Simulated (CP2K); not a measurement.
# SiPH2SCl (SMILES Cl[SiH]1PS1): GFN2-xTB, part 2 of 2

CP2K 2026.2.

### 3 The distorted shape, same level

Input file calc.inp:

```
&GLOBAL
   PROJECT calc
   RUN_TYPE ENERGY_FORCE
   PRINT_LEVEL MEDIUM
&END GLOBAL
&FORCE_EVAL
   METHOD Quickstep
   &DFT
      &QS
         METHOD XTB
         EPS_DEFAULT 1.0E-10
         &XTB
            GFN_TYPE TBLITE
            &TBLITE
               METHOD GFN2
            &END TBLITE
            CHECK_ATOMIC_CHARGES F
         &END XTB
      &END QS
      &POISSON
         PERIODIC NONE
         POISSON_SOLVER ANALYTIC
      &END POISSON
      &SCF
         SCF_GUESS ATOMIC
         EPS_SCF 1.0E-07
         MAX_SCF 150
         ADDED_MOS 8
         &DIAGONALIZATION
            ALGORITHM STANDARD
         &END DIAGONALIZATION
         &MIXING
            METHOD DIRECT_P_MIXING
            ALPHA 0.4
         &END MIXING
         &SMEAR ON
            METHOD FERMI_DIRAC
            ELECTRONIC_TEMPERATURE [K] 300
         &END SMEAR
      &END SCF
      &PRINT
         &MOMENTS
            PERIODIC F
            REFERENCE COM
            MAX_MOMENT 1
         &END MOMENTS
         &MO ON
            ENERGIES T
            OCCUPATION_NUMBERS T
            NDIGITS 6
            &EACH
               QS_SCF 0
            &END EACH
            ADD_LAST NUMERIC
         &END MO
         &HIRSHFELD OFF
         &END HIRSHFELD
      &END PRINT
   &END DFT
   &SUBSYS
      &CELL
         ABC 12.8 12.7 13.7
         PERIODIC NONE
      &END CELL
      &COORD
         UNIT bohr
         Cl    -3.5207790     1.9013782    -1.9540524
         Si    -0.1067053     0.4421317    -1.2091602
         P      1.4071165    -0.0395217     2.6934077
         S      0.0261992    -3.2163781     0.5390255
         H      1.7018571     0.7120223    -3.2426000
         H     -0.6515965     0.5003239     3.7735563
      &END COORD
      &TOPOLOGY
         &CENTER_COORDINATES
         &END CENTER_COORDINATES
      &END TOPOLOGY
   &END SUBSYS
   &PRINT
      &FORCES ON
      &END FORCES
   &END PRINT
&END FORCE_EVAL
```

Launch:

```sh
OMP_NUM_THREADS=1 cp2k.psmp -i calc.inp > calc.out 2>&1
```

The log of the run:

```text
CP2K| version string:                                       CP2K version 2026.2
 CP2K| Input file name                                                  calc.inp

 GLOBAL| Basis set file name                                           BASIS_SET
 GLOBAL| Potential file name                                           POTENTIAL
 GLOBAL| Coordinate file name                                      __STD_INPUT__
 GLOBAL| Method name                                                        CP2K
 GLOBAL| Project name                                                       calc
 GLOBAL| Run type                                                   ENERGY_FORCE
 GLOBAL| FFT library                                                       FFTW3
 GLOBAL| Diagonalization library                                       ScaLAPACK
 GLOBAL| Global print level                                               MEDIUM
 GLOBAL| Total number of message passing processes                             1
 GLOBAL| Number of threads for this process                                    1
 GLOBAL| CPU model name                                 Intel(R) Xeon(R) 6975P-C

 CELL| Volume [angstrom^3]:                                          2227.072000
 CELL| Vector a [angstrom]:      12.800     0.000     0.000   |a| =    12.800000
 CELL| Vector b [angstrom]:       0.000    12.700     0.000   |b| =    12.700000
 CELL| Vector c [angstrom]:       0.000     0.000    13.700   |c| =    13.700000
 CELL| Angle (b,c), alpha [degree]:                                    90.000000
 CELL| Angle (a,c), beta  [degree]:                                    90.000000
 CELL| Angle (a,b), gamma [degree]:                                    90.000000
 CELL| Numerically orthorhombic:                                             YES
 CELL| Periodicity                                                          NONE

 GENERATE|  Preliminary Number of Bonds generated:                             0
 GENERATE|  Achieved consistency in connectivity generation.

                  #####   #####        #     #   #     #       #
                 #     # #     #      #    ##### #     #   # #####  ####
                 #     # #           #       #   ###   #       #   #    #
                 #     #  #####     #        #   #  #  #   #   #   ######
                 #   # #       #   #         #   #   # #   #   #   #
                 #    #  #     #  #          #   #  #  # # #   #    #   #
                  #### #  #####  #           #   ###   ##  #   #     ###

                                   GFN2-xTB
                                 Version 0.0

 xTB| Parameter file                                             xTB1_parameters
 xTB| Basis expansion STO-NG                                                   6
 xTB| Basis expansion STO-NG for Hydrogen                                      4
 xTB| Repulsive pair potential accuracy                               0.1000E-09
 xTB| Repulsive enhancement factor                                      0.000000
 xTB| Halogen interaction potential                                            T
 xTB| Halogen interaction potential cutoff radius                         20.000
 xTB| Nonbonded interactions                                                   F
 xTB| vdW potential type:                                              DFTD3(BJ)
 xTB| D3 Dispersion: Parameter                                         dftd3.dat
 xTB| Huckel constants ks kp kd                        1.850     2.250     2.000
 xTB| Huckel constants ksp k2sh                                  2.080     2.850
 xTB| Mataga-Nishimoto exponent                                            2.000
 xTB| Repulsion potential exponent                                         1.500
 xTB| Coordination number scaling kcn(s) kcn(p) kc     0.006    -0.003    -0.005
 xTB| Electronegativity scaling                                           -0.007
 xTB| Halogen potential scaling kxr kx2                          1.300     0.440
 xTB| SCC mixer:                                                       AUTO
 xTB| tblite accuracy:                                                 1.000E+00
 xTB| tblite SCC mixer damping:                                            0.400
 xTB| tblite SCC mixer iterations:                                           250
 xTB| tblite SCC mixer memory:                                               250
 xTB| tblite SCC mixer solver:                                         GVD
 xTB| tblite SCC mixer omega0:                                         1.000E-02
 xTB| tblite SCC mixer min weight:                                     1.000E+00
 xTB| tblite SCC mixer max weight:                                     1.000E+05
 xTB| tblite SCC mixer weight factor:                                  1.000E-02

 ATOMIC KIND INFORMATION

  1. Atomic kind: Cl                                    Number of atoms:       1

     Orbital Basis Set                                                 Cl_STO-4G

       Number of orbital shell sets:                                           3
       Number of orbital shells:                                               3
       Number of primitive Cartesian functions:                               11
       Number of Cartesian basis functions:                                   10
       Number of spherical basis functions:                                    9
       Norm type:                                                              3

     AE Potential information for                                       Chlorine
       Gaussian exponent of the core charge distribution:               2.040608
       Electronic configuration (s p d ...):                       2   5   0   0

[... 132 lines left out ...]
  Step     Update method      Time    Convergence         Total energy    Change
[... 31 lines left out ...]
  *** SCF run converged in    29 steps ***

  Core Hamiltonian energy:                                    -13.19800972138558
  Repulsive potential energy:                                   0.06440866457584
  Electrostatic energy:                                         0.02582828872780
  Self-consistent dispersion energy:                           -0.00586297524256
  Non-self consistent dispersion energy:                        0.00000191227466
  Correction for halogen bonding:                               0.00000000000000
  Electronic entropic energy:                                  -0.00000000000000
  Fermi energy:                                                -0.30096644182843

  Total energy:                                               -13.11363383104982
  Total energy (extrapolated to T->0):                        -13.11363383104982

 MULLIKEN POPULATION ANALYSIS

  # Atom   Element   Kind        Atomic population                    Net charge
       1     Cl         1                 7.154125                     -0.154125
       2     Si         2                 3.490100                      0.509900
       3     P          3                 5.161860                     -0.161860
       4     S          4                 6.285327                     -0.285327
       5     H          5                 1.011491                     -0.011491
       6     H          5                 0.897096                      0.102904
 # Total charge                          24.000000                      0.000000

 TB_DIPOLE| Dipole type                                             non-periodic
 TB_DIPOLE| Ref. Point [Bohr]      12.36341993      12.47600491      12.66364819
 TB_DIPOLE| Moment [a.u.]           0.16639224       0.89981249      -0.47956109
 TB_DIPOLE| Moment [Debye]          0.42292685       2.28709501      -1.21892260
 TB_DIPOLE| Derivative [a.u.]       0.00000000       0.00000000       0.00000000

 MO| EIGENVALUES AND OCCUPATION NUMBERS
 MO|
 MO|  Index      Eigenvalue [a.u.]        Eigenvalue [eV]             Occupation
 MO|      1              -1.090070             -29.662309               2.000000
 MO|      2              -0.769473             -20.938413               2.000000
 MO|      3              -0.689657             -18.766520               2.000000
[... 34 lines of this table left out ...]
 MO|     38               1.260342              34.295652               0.000000
 MO| Sum:                                                              24.000000
 MO| E(Fermi):           -0.300966 a.u.         -8.189713 eV
 MO| Band gap:            0.116796 a.u.          3.178179 eV

 ENERGY| Total FORCE_EVAL ( QS ) energy [hartree]            -13.113633831049821

 FORCES| Atomic forces [hartree/bohr]
 FORCES|   Atom     x               y               z               |f|
 FORCES|      1  7.90310635E-05 -2.57329617E-05  2.10603686E-04   2.26411146E-04
 FORCES|      2  3.89992586E-04 -5.30338725E-04 -7.24497671E-04   9.78902577E-04
 FORCES|      3  6.91076305E-02 -1.62146599E-02 -3.61613706E-02   7.96644495E-02
 FORCES|      4 -1.03657932E-03  1.93547851E-04  1.67377560E-04   1.06769504E-03
 FORCES|      5 -1.88527704E-05  4.01696173E-05  7.53870299E-04   7.55175114E-04
 FORCES|      6 -6.85212220E-02  1.65370141E-02  3.57540168E-02   7.90378417E-02
 FORCES| Sum     5.55111512E-17  0.00000000E+00 -2.77555756E-17
 FORCES| Total atomic force                                       6.20633538E-17

 MEMORY| Estimated peak process memory [MiB]                                 189

 -------------------------------------------------------------------------------
 ----                             MULTIGRID INFO                            ----
 -------------------------------------------------------------------------------
 total grid count     :          2256              cutoff [a.u.]            1.00

 -------------------------------------------------------------------------------
 -                                                                             -
 -                                T I M I N G                                  -
 -                                                                             -
 -------------------------------------------------------------------------------
 SUBROUTINE                       CALLS  ASD         SELF TIME        TOTAL TIME
                                MAXIMUM       AVERAGE  MAXIMUM  AVERAGE  MAXIMUM
 CP2K                                 1  1.0    0.003    0.003    0.052    0.052
 qs_forces                            1  2.0    0.000    0.000    0.045    0.045
 qs_energies                          1  3.0    0.000    0.000    0.043    0.043
 scf_env_do_scf                       1  4.0    0.000    0.000    0.039    0.039
 scf_env_do_scf_inner_loop           29  5.0    0.003    0.003    0.039    0.039
 qs_scf_new_mos                      29  6.0    0.000    0.000    0.029    0.029
 cp_dbcsr_plus_fm_fm_t               31  7.9    0.000    0.000    0.014    0.014
 calculate_dm_sparse                 30  7.0    0.000    0.000    0.014    0.014
 dbcsr_multiply_generic              31  8.9    0.001    0.001    0.010    0.010
 eigensolver                         30  7.0    0.000    0.000    0.007    0.007
 copy_dbcsr_to_fm                    59  7.4    0.000    0.000    0.006    0.006
 make_m2s                            62  9.9    0.000    0.000    0.006    0.006
 dbcsr_complete_redistribute        121  9.2    0.002    0.002    0.006    0.006
 cp_fm_syevd                         30  8.0    0.000    0.000    0.006    0.006
 qs_diis_b_step                      28  7.0    0.000    0.000    0.005    0.005
 -------------------------------------------------------------------------------

 -------------------------------------------------------------------------------
```

Wall time 0.93 s (1 thread of Intel Xeon 6975P-C (Granite Rapids), shared host); peak memory 0.19 GiB.

### 4 What came out

What follows sums up all 2 parts.

At GFN2-xTB:

| quantity | value |
| --- | --- |
| first shape: total energy | -13.12250 Eh |
| first shape: dipole moment (from atomic charges alone) | 2.64 D |
| first shape: HOMO energy | -10.46 eV |
| first shape: LUMO energy | -7.24 eV |
| first shape: HOMO–LUMO gap | 3.22 eV |
| first shape: largest force on an atom | 0.013 eV/Å |
| distorted shape: total energy | -13.11363 Eh |
| distorted shape: dipole moment (from atomic charges alone) | 2.63 D |
| distorted shape: HOMO energy | -10.47 eV |
| distorted shape: LUMO energy | -7.29 eV |
| distorted shape: HOMO–LUMO gap | 3.18 eV |
| distorted shape: largest force on an atom | 4.097 eV/Å |
| energy change with the P3–H6 bond shortened from 1.403 to 1.263 Å | 0.241 eV |

What this shows: With the P3–H6 bond shortened from 1.403 to 1.263 Å the energy rises by 0.24 eV (5.6 kcal/mol). The dipole (first shape) comes from point charges on the atoms alone, without atomic dipoles, so it is partial. The dipole (distorted shape) comes from point charges on the atoms alone, without atomic dipoles, so it is partial.
